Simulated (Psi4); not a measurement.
# C2H7AlO (SMILES C[CH2][AlH][OH]): DSD-PBEP86/6-31G(d) (density fitting for correlation, spherical functions)

What is the vertical ionisation energy of C2H7AlO at DSD-PBEP86/6-31G* (density fitting for correlation, spherical functions)? 

The calculation is run with Psi4 1.11.

1 further run of the same task is left out (set aside as unsound or not needed). Runs told in other sessions of the task aren't counted.

## Step 1: The system as given

C2H7AlO: 11 atoms, total charge 0, spin state singlet. As SMILES, `C[CH2][AlH][OH]`. The shape is that of a PBE0-D4/def2-TZVP optimisation. This is one conformer, not always the lowest.

Bond lengths: C1–C2 1.529 Å, C2–Al3 1.957 Å, Al3–O4 1.701 Å, C1–H5 1.094 Å, C1–H6 1.094 Å, C1–H7 1.094 Å, C2–H8 1.098 Å, C2–H9 1.098 Å, Al3–H10 1.582 Å, O4–H11 0.956 Å. Some angles: C1–C2–Al3 116.3°, C2–Al3–O4 121.1°, C1–C2–H8 110.2°, C1–C2–H9 110.2°, Al3–C2–H8 107.6°, Al3–C2–H9 107.6°, C2–C1–H5 111.7°, C2–C1–H6 112.3°, C2–C1–H7 111.7°, C2–Al3–H10 123.9°.

## Step 2: The energy at DSD-PBEP86/6-31G(d) (density fitting for correlation, spherical functions)

The input, input.json:

```json
{
 "schema_name": "qcschema_input",
 "schema_version": 1,
 "molecule": {
  "schema_name": "qcschema_molecule",
  "schema_version": 2,
  "symbols": ["C", "C", "Al", "O", "H", "H", "H", "H", "H", "H", "H"],
  "geometry": [-2.10061956, 1.56733885, 0.20106686, 0.33240283, 0.73321374, 1.51556035, 2.37066142, -1.79127139, -0.26040426, 1.44110514, -2.97972015, -3.09782804, -3.38449949, -0.02248774, -0.11092692, -3.14185865, 2.97631865, 1.29937568, -1.72078461, 2.40618827, -1.64954193, -0.0931635, -0.01889726, 3.40282983, 1.54730775, 2.37500779, 1.8857577, 4.95542882, -2.87748597, 0.77932305, -0.08277, -2.4757302, -3.92647294],
  "molecular_charge": 0,
  "molecular_multiplicity": 1,
  "fix_symmetry": "c1",
  "fix_com": true,
  "fix_orientation": true
 },
 "driver": "energy",
 "model": {
  "method": "dsd-pbep86",
  "basis": "6-31G*"
 },
 "keywords": {
  "puream": true,
  "e_convergence": 1e-09,
  "d_convergence": 1e-08,
  "scf_type": "pk",
  "dft_radial_points": 99,
  "dft_spherical_points": 590,
  "num_frozen_docc": 8
 }
}
```

Started as:

```sh
$ psi4 --qcschema input.json -n 1 --memory 2200MB
```

stdout:

```text
[...]
  Running in c1 symmetry.
[...]
  Nuclear repulsion =  154.697806253555740
[...]
  Multiplicity = 1
[...]
  Nalpha       = 20
  Nbeta        = 20
[...]
    Number of basis functions: 74
[...]
   @RKS iter   1:  -396.98773777437424   -8.78498e-01   9.22394e-03 ADIIS/DIIS
[...]
   @RKS iter  11:  -397.20488221792965   -3.75167e-12   4.39342e-09 DIIS
[...]
    Orbital Energies [Eh]
    ---------------------
    Doubly Occupied:
       1A    -57.591650     2A    -20.037221     3A    -10.849786
       4A    -10.832033     5A     -4.613251     6A     -3.009242
       7A     -3.005480     8A     -3.003643     9A     -1.182353
      10A     -0.925390    11A     -0.759128    12A     -0.613344
      13A     -0.546894    14A     -0.531946    15A     -0.471897
      16A     -0.457366    17A     -0.442190    18A     -0.426948
      19A     -0.423376    20A     -0.346804
[...]
  @RKS Final Energy:  -397.20488221792965
   => Energetics <=
    Nuclear Repulsion Energy =            154.6978062535557399
    One-Electron Energy =                -855.3887148551973496
    Two-Electron Energy =                 315.0965722267570754
    DFT Exchange-Correlation Energy =     -11.6105458430451254
    Empirical Dispersion Energy =           0.0000000000000000
    VV10 Nonlocal Energy =                  0.0000000000000000
    Total Energy =                       -397.2048822179296508
[...]
 Multipole Moments:
 ------------------------------------------------------------------------------------
     Multipole            Electronic (a.u.)      Nuclear  (a.u.)        Total (a.u.)
 ------------------------------------------------------------------------------------
 L = 1.  Multiply by 2.5417464519 to convert [e a0] to [Debye]
 Dipole X            :        -30.4049155           29.8177995           -0.5871159
 Dipole Y            :         31.4623417          -30.9580602            0.5042815
 Dipole Z            :         16.3546420          -16.1877720            0.1668700
 Magnitude           :                                                    0.7917390
[...]
```

The result, in JSON:

```text
{
 "driver": "energy",
 "model": {
  "method": "dsd-pbep86",
  "basis": "6-31G*"
 },
 "success": true,
 "return_result": -397.4672396802186,
 "properties": {
  "calcinfo_nbasis": 74,
  "calcinfo_nmo": 74,
  "calcinfo_nalpha": 20,
  "calcinfo_nbeta": 20,
  "calcinfo_natom": 11,
  "nuclear_repulsion_energy": 154.69780625355574,
  "return_energy": -397.4672396802186,
  "scf_one_electron_energy": -855.3887148551973,
  "scf_two_electron_energy": 315.0965722267571,
  "scf_xc_energy": -11.610545843045125,
  "scf_dipole_moment": [-0.58711593908615, 0.5042815200595996, 0.16686999043152184],
  "scf_total_energy": -397.20488221792965,
  "scf_iterations": 11
 }
}
```

Wall time 10 s (1 thread of AMD EPYC 9R45 (Zen 5), shared host); peak memory 1.4 GiB.

## Step 3: The doublet cation, same level

The input, c2h7alo.xyz:

```xyz
11
C2H7AlO
C     -1.111600     0.829400     0.106400
C      0.175900     0.388000     0.802000
Al     1.254500    -0.947900    -0.137800
O      0.762600    -1.576800    -1.639300
H     -1.791000    -0.011900    -0.058700
H     -1.662600     1.575000     0.687600
H     -0.910600     1.273300    -0.872900
H     -0.049300    -0.010000     1.800700
H      0.818800     1.256800     0.997900
H      2.622300    -1.522700     0.412400
H     -0.043800    -1.310100    -2.077800
```

The input, run.py:

```python
import psi4

psi4.set_memory('2200 MB')
psi4.set_num_threads(1)
psi4.core.set_output_file('output.dat', False)

with open('c2h7alo.xyz') as f:
    atoms = ''.join(f.readlines()[2:])
mol = psi4.geometry('1 2\n' + atoms + 'symmetry c1')

options = {'basis': '6-31G*', 'reference': 'uks', 'puream': True, 'e_convergence': 1e-09, 'd_convergence': 1e-08, 'scf_type': 'pk', 'dft_radial_points': 99, 'dft_spherical_points': 590, 'num_frozen_docc': 8, 'maxiter': 100}
psi4.set_options(options)

E, wfn = psi4.energy("dsd-pbep86", molecule=mol, return_wfn=True)
print('E =', round(E, 9))
for k, v in sorted(psi4.core.scalar_variables().items()):
    print(f'{k:45s} {v:18.10f}')
```

Started as:

```sh
$ python run.py
```

output.dat:

```text
[...]
  Running in c1 symmetry.
[...]
  Nuclear repulsion =  154.697806134129877
[...]
  Multiplicity = 2
[...]
  Nalpha       = 20
  Nbeta        = 19
[...]
    Number of basis functions: 74
[...]
   @UKS iter   1:  -396.67129726134920   -5.62057e-01   8.16559e-03 DIIS/ADIIS
[...]
   @UKS iter  17:  -396.85638023943437   -7.67386e-12   9.55687e-09 DIIS
[...]
   @S^2 Observed:                7.688253474E-01
[...]
    Orbital Energies [Eh]
    ---------------------
    Alpha Occupied:
       1A    -57.863752     2A    -20.244862     3A    -11.141998
       4A    -11.072856     5A     -4.880698     6A     -3.276966
       7A     -3.274839     8A     -3.270170     9A     -1.385157
      10A     -1.198656    11A     -1.021323    12A     -0.821580
      13A     -0.803986    14A     -0.793554    15A     -0.731304
      16A     -0.685462    17A     -0.679083    18A     -0.649947
      19A     -0.636825    20A     -0.625875
    Alpha Virtual:
      21A     -0.150436    22A     -0.119201    23A     -0.078680
      24A     -0.017125    25A     -0.000243    26A      0.008400
[...]
  @UKS Final Energy:  -396.85638023943437
   => Energetics <=
    Nuclear Repulsion Energy =            154.6978061341298769
    One-Electron Energy =                -845.7100546283948006
    Two-Electron Energy =                 305.6628767141255025
    DFT Exchange-Correlation Energy =     -11.5070084592949708
    Empirical Dispersion Energy =           0.0000000000000000
    VV10 Nonlocal Energy =                  0.0000000000000000
    Total Energy =                       -396.8563802394343725
  UHF NO Occupations:
  HONO-2 :   18  A 1.9989608
  HONO-1 :   19  A 1.9928235
[...]
 Multipole Moments:
 ------------------------------------------------------------------------------------
     Multipole            Electronic (a.u.)      Nuclear  (a.u.)        Total (a.u.)
 ------------------------------------------------------------------------------------
 L = 1.  Multiply by 2.5417464519 to convert [e a0] to [Debye]
 Dipole X            :          4.1330677           -4.6868172           -0.5537495
 Dipole Y            :         -3.5403970            4.7045078            1.1641108
 Dipole Z            :         -1.1035560            2.3355370            1.2319809
 Magnitude           :                                                    1.7831347
[...]
```

Standard output:

```text
E = -397.112513802
CURRENT ENERGY                                   -397.1125138024
CURRENT REFERENCE ENERGY                         -396.8563802394
DD SOLVATION ENERGY                                 0.0000000000
DFT FUNCTIONAL TOTAL ENERGY                      -396.8563802394
DFT TOTAL ENERGY                                 -397.1125138024
DFT VV10 ENERGY                                     0.0000000000
DFT XC ENERGY                                     -11.5070084593
DOUBLE-HYBRID CORRECTION ENERGY                    -0.2561335630
DSD-PBEP86 DOUBLE-HYBRID CORRECTION ENERGY         -0.2561335630
DSD-PBEP86 TOTAL ENERGY                          -397.1125138024
GRID ELECTRONS ALPHA                               19.9999967645
GRID ELECTRONS BETA                                18.9999962739
GRID ELECTRONS TOTAL                               38.9999930384
NUCLEAR REPULSION ENERGY                          154.6978061341
ONE-ELECTRON ENERGY                              -845.7100546284
PCM POLARIZATION ENERGY                             0.0000000000
PE ENERGY                                           0.0000000000
SCF ITERATION ENERGY                             -396.8563802394
SCF ITERATIONS                                     17.0000000000
SCF TOTAL ENERGY                                 -396.8563802394
TWO-ELECTRON ENERGY                               305.6628767141
XC GRID RADIAL POINTS                              99.0000000000
XC GRID SPHERICAL POINTS                          590.0000000000
XC GRID TOTAL POINTS                           607089.0000000000
```

Wall time 21 s (1 thread of AMD EPYC 9R45 (Zen 5), shared host); peak memory 1.4 GiB.

## Step 4: What came out

At DSD-PBEP86/6-31G* (density fitting for correlation, spherical functions), 8 core orbitals frozen:

```
                                                                quantity          value
                                           singlet C2H7AlO: total energy  -397.46724 Eh
                      singlet C2H7AlO: HOMO energy (SCF part's orbitals)       -9.44 eV
                      singlet C2H7AlO: LUMO energy (SCF part's orbitals)        1.31 eV
                    singlet C2H7AlO: HOMO–LUMO gap (SCF part's orbitals)       10.74 eV
                                            doublet cation: total energy  -397.11251 Eh
doublet cation: HOMO energy (SCF part's orbitals) (highest over α and β)      -16.64 eV
 doublet cation: LUMO energy (SCF part's orbitals) (lowest over α and β)       -9.52 eV
                                                    doublet cation: ⟨S²⟩          0.769
                      vertical ionisation energy (to the doublet cation)       9.653 eV
```

What this shows: Removing an electron at fixed nuclei costs 9.65 eV (931 kJ/mol). The negative HOMO energy of the first species, 9.44 eV, lies 0.22 eV below that difference.
